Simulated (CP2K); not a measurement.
# C2H5AlO (SMILES [CH3][Al]1[CH2][O]1) at PBE/TZV2P-MOLOPT-PBE-GTH (core potential)

Aim: the energy change on altering one bond length of C2H5AlO at PBE/TZV2P-MOLOPT-PBE-GTH (core potential), from 2 runs. 

The results are computed with CP2K 2026.2.

**1. The molecule**

The species is C2H5AlO (9 atoms), meant as a singlet with charge 0. SMILES: `[CH3][Al]1[CH2][O]1`. The coordinates come from a PBE0-D4/def2-TZVP relaxation.

Bond lengths: C1–Al2 1.934 Å, Al2–C3 1.883 Å, Al2–O4 1.707 Å, C3–O4 1.488 Å, C1–H5 1.093 Å, C1–H6 1.091 Å, C1–H7 1.094 Å, C3–H8 1.091 Å, C3–H9 1.091 Å. Some angles: C1–Al2–C3 171.7°, C1–Al2–O4 139.6°, C3–Al2–O4 48.7°, Al2–C3–O4 59.5°, Al2–O4–C3 71.8°, Al2–C1–H5 110.3°, Al2–C1–H6 112.2°, Al2–C1–H7 110.1°, Al2–C3–H8 123.8°, Al2–C3–H9 123.8°.

**2. The energy at PBE/TZV2P-MOLOPT-PBE-GTH (core potential)**

Input file job.inp:

```
&FORCE_EVAL
   METHOD QUICKSTEP
   &DFT
      BASIS_SET_FILE_NAME BASIS_MOLOPT_UZH
      POTENTIAL_FILE_NAME POTENTIAL_UZH
      # Quickstep
      &QS
         METHOD GPW
         EPS_DEFAULT 1.0E-10
      &END
      &MGRID
         CUTOFF 400
         REL_CUTOFF 50
         NGRIDS 4
      &END
      &POISSON
         PERIODIC NONE
         POISSON_SOLVER MULTIPOLE
      &END
      # SCF settings
      &SCF
         SCF_GUESS ATOMIC
         EPS_SCF 1.0E-06
         MAX_SCF 40
         &OT
            MINIMIZER DIIS
            PRECONDITIONER FULL_ALL
         &END
         &OUTER_SCF
            EPS_SCF 1.0E-06
            MAX_SCF 10
         &END
      &END
      # exchange and correlation
      &XC
         &XC_FUNCTIONAL PBE
         &END
      &END
      &PRINT
         &MOMENTS
            PERIODIC F
            REFERENCE COM
            MAX_MOMENT 1
         &END
         &MO_CUBES
            NLUMO 3
            NHOMO -1
            WRITE_CUBE F
         &END
         &HIRSHFELD OFF
         &END
      &END
   &END
   &SUBSYS
      # vacuum box
      &CELL
         ABC 10.2 11.2 10.8
         PERIODIC NONE
      &END
      &COORD
         C      4.398100     6.797450     4.310700
         Al     5.120300     5.400550     5.436400
         C      5.747700     4.197050     6.741500
         O      5.858300     3.867750     5.294300
         H      5.108700     7.052250     3.520100
         H      4.168800     7.703250     4.874700
         H      3.477800     6.454050     3.830100
         H      5.107500     3.496750     7.279900
         H      6.722200     4.279850     7.225000
      &END
      &KIND C
         BASIS_SET TZV2P-MOLOPT-PBE-GTH-q4
         POTENTIAL GTH-PBE-q4
      &END
      &KIND Al
         BASIS_SET TZV2P-MOLOPT-PBE-GTH-q3
         POTENTIAL GTH-PBE-q3
      &END
      &KIND O
         BASIS_SET TZV2P-MOLOPT-PBE-GTH-q6
         POTENTIAL GTH-PBE-q6
      &END
      &KIND H
         BASIS_SET TZV2P-MOLOPT-PBE-GTH-q1
         POTENTIAL GTH-PBE-q1
      &END
   &END
&END

&GLOBAL
   PROJECT_NAME job
   RUN_TYPE ENERGY
   PRINT_LEVEL MEDIUM
&END
```

The run is started by

```console
$ OMP_NUM_THREADS=1 cp2k.psmp -i job.inp > job.out 2>&1
```

Log:

```text
CP2K| version string:                                       CP2K version 2026.2
[...]
 GLOBAL| Method name                                                        CP2K
[...]
 GLOBAL| Run type                                                         ENERGY
[...]
 DFT| Spin restricted Kohn-Sham (RKS) calculation                            RKS
 DFT| Multiplicity                                                             1
[...]
 DFT| Charge                                                                   0
[...]
 FUNCTIONAL| PBE:
 QS| Method:                                                                 GPW
[...]
 QS| Density cutoff [a.u.]:                                                200.0
[...]
 QS| Relative density cutoff [a.u.]:                                        25.0
[...]
                             - Atoms:                                          9
[...]
                             - Spherical basis functions:                    186
[...]
 Number of electrons:                                                         22
[...]
     1 OT DIIS     0.15E+00    1.7     0.11832627       -30.1850393144 -3.02E+01
[...]
    24 OT DIIS     0.15E+00    1.8     0.00000083       -32.3860335832 -1.34E-10
  *** SCF run converged in    24 steps ***
[...]
  Overlap energy of the core charge distribution:               0.00000152710218
  Self energy of the core charge distribution:                -80.87839051415867
  Core Hamiltonian energy:                                     23.86568415698490
  Hartree energy:                                              34.18451360739328
  Exchange-correlation energy:                                 -9.55784236053723
  Total energy:                                               -32.38603358321554
[...]
                     Mulliken Population Analysis
 #  Atom  Element  Kind  Atomic population                           Net charge
       1     C        1          4.124019                             -0.124019
       2     Al       2          2.382110                              0.617890
       3     C        1          3.886666                              0.113334
       4     O        3          6.645784                             -0.645784
       5     H        4          0.997559                              0.002441
       6     H        4          0.993417                              0.006583
       7     H        4          0.999932                              0.000068
       8     H        4          0.985510                              0.014490
       9     H        4          0.985003                              0.014997
 # Total charge                             22.000000                  0.000000
[...]
  Dipole moment [Debye]
    X= -0.1387759E+01 Y=  0.2830800E+01 Z= -0.3818896E+00  Total=      3.1757115
[...]
 WARNING : did not converge in ot_eigensolver
 number of iterations          299  exceeded maximum
 current gradient / target gradient   2.9156992862488867E-004  /    1.0000000000000001E-005
[...]
 HOMO - LUMO gap [eV] :    3.628769
 ENERGY| Total FORCE_EVAL ( QS ) energy [hartree]            -32.386033583215536
[...]
```

Wall time 47 s (1 thread of Arm Neoverse V1, shared host); peak memory 0.91 GiB.

**3. The distorted shape, same level**

Input file molecule.xyz:

```xyz
9

C     -0.556249     0.867297    -1.363502
Al     0.165951    -0.529603    -0.237802
C      0.793351    -1.733103     1.067298
O      0.903951    -2.062403    -0.379902
H      0.154351     1.122097    -2.154102
H     -0.900200     2.226000    -0.517500
H     -1.476549     0.523897    -1.844102
H      0.153151    -2.433403     1.605698
H      1.767851    -1.650303     1.550798
```

Input file calc.inp:

```
&GLOBAL
   PROJECT_NAME calc
   RUN_TYPE ENERGY
   PRINT_LEVEL MEDIUM
&END GLOBAL

&FORCE_EVAL
   METHOD QUICKSTEP
   &DFT
      BASIS_SET_FILE_NAME BASIS_MOLOPT_UZH
      POTENTIAL_FILE_NAME POTENTIAL_UZH
      ! Quickstep
      &QS
         METHOD GPW
         EPS_DEFAULT 1.0E-10
      &END QS
      &MGRID
         CUTOFF 400
         REL_CUTOFF 50
         NGRIDS 4
      &END MGRID
      &POISSON
         PERIODIC NONE
         POISSON_SOLVER MULTIPOLE
      &END POISSON
      &SCF
         SCF_GUESS ATOMIC
         EPS_SCF 1.0E-06
         MAX_SCF 100
         ADDED_MOS 3
         &DIAGONALIZATION
            ALGORITHM STANDARD
         &END DIAGONALIZATION
         &MIXING
            METHOD BROYDEN_MIXING
            ALPHA 0.3
            NBUFFER 8
         &END MIXING
      &END SCF
      ! functional
      &XC
         &XC_FUNCTIONAL PBE
         &END XC_FUNCTIONAL
      &END XC
      ! extra output
      &PRINT
         &MOMENTS
            PERIODIC F
            REFERENCE COM
            MAX_MOMENT 1
         &END MOMENTS
         &MO ON
            ENERGIES T
            OCCUPATION_NUMBERS T
            NDIGITS 6
            &EACH
               QS_SCF 0
            &END EACH
            ADD_LAST NUMERIC
         &END MO
         &HIRSHFELD OFF
         &END HIRSHFELD
      &END PRINT
   &END DFT
   ! atoms, cell and kinds
   &SUBSYS
      ! box in angstrom
      &CELL
         ABC 10.2 11.7 10.8
         PERIODIC NONE
      &END CELL
      &TOPOLOGY
         COORD_FILE_NAME molecule.xyz
         COORD_FILE_FORMAT XYZ
         &CENTER_COORDINATES
         &END CENTER_COORDINATES
      &END TOPOLOGY
      &KIND C
         BASIS_SET TZV2P-MOLOPT-PBE-GTH-q4
         POTENTIAL GTH-PBE-q4
      &END KIND
      &KIND Al
         BASIS_SET TZV2P-MOLOPT-PBE-GTH-q3
         POTENTIAL GTH-PBE-q3
      &END KIND
      &KIND O
         BASIS_SET TZV2P-MOLOPT-PBE-GTH-q6
         POTENTIAL GTH-PBE-q6
      &END KIND
      &KIND H
         BASIS_SET TZV2P-MOLOPT-PBE-GTH-q1
         POTENTIAL GTH-PBE-q1
      &END KIND
   &END SUBSYS
&END FORCE_EVAL
```

The run is started by

```console
$ OMP_NUM_THREADS=1 cp2k.psmp -i calc.inp -o calc.out
```

Log, shortened:

```text
CP2K| version string:                                       CP2K version 2026.2
[...]
 GLOBAL| Method name                                                        CP2K
[...]
 GLOBAL| Run type                                                         ENERGY
[...]
 DFT| Spin restricted Kohn-Sham (RKS) calculation                            RKS
 DFT| Multiplicity                                                             1
[...]
 DFT| Charge                                                                   0
[...]
 FUNCTIONAL| PBE:
 QS| Method:                                                                 GPW
[...]
 QS| Density cutoff [a.u.]:                                                200.0
[...]
 QS| Relative density cutoff [a.u.]:                                        25.0
[...]
                             - Atoms:                                          9
[...]
                             - Spherical basis functions:                    186
[...]
 Number of electrons:                                                         22
[...]
     1 NoMix/Diag. 0.30E+00    1.8     1.68138718       -31.8639100154 -3.19E+01
[...]
    24 Broy./Diag. 0.30E+00    2.2     0.00000066       -32.3150499747  4.64E-07
  *** SCF run converged in    24 steps ***
[...]
  Overlap energy of the core charge distribution:               0.00000121740025
  Self energy of the core charge distribution:                -80.87839051415867
  Core Hamiltonian energy:                                     23.56283226966199
  Hartree energy:                                              34.43287095069645
  Exchange-correlation energy:                                 -9.43236389834184
  Total energy:                                               -32.31504997474181
[...]
                     Mulliken Population Analysis
 #  Atom  Element  Kind  Atomic population                           Net charge
       1     C        1          4.217085                             -0.217085
       2     Al       2          2.388580                              0.611420
       3     C        1          3.885431                              0.114569
       4     O        3          6.644548                             -0.644548
[...]
  Dipole moment [Debye]
    X= -0.1292014E+01 Y=  0.2519857E+01 Z= -0.5044514E+00  Total=      2.8763609
 ENERGY| Total FORCE_EVAL ( QS ) energy [hartree]            -32.315049974741811
[...]
```

It took 52 s on 1 thread of Arm Neoverse V1, shared host; peak memory 1.7 GiB.

**4. What came out**

Level: PBE/TZV2P-MOLOPT-PBE-GTH (core potential).

| quantity | value |
| --- | --- |
| first shape: total energy | -32.38603 Eh |
| first shape: dipole moment | 3.18 D |
| first shape: HOMO energy | -4.98 eV |
| first shape: LUMO energy | -1.35 eV |
| first shape: HOMO–LUMO gap | 3.63 eV |
| distorted shape: total energy | -32.31505 Eh |
| distorted shape: dipole moment | 2.88 D |
| distorted shape: HOMO energy | -5.01 eV |
| distorted shape: LUMO energy | -2.09 eV |
| distorted shape: HOMO–LUMO gap | 2.93 eV |
| energy change with the C1–H6 bond stretched from 1.091 to 1.637 Å | 1.932 eV |

With the C1–H6 bond stretched from 1.091 to 1.637 Å the energy rises by 1.93 eV (45 kcal/mol). The first shape isn't relaxed at this level, so the change isn't measured from a minimum.
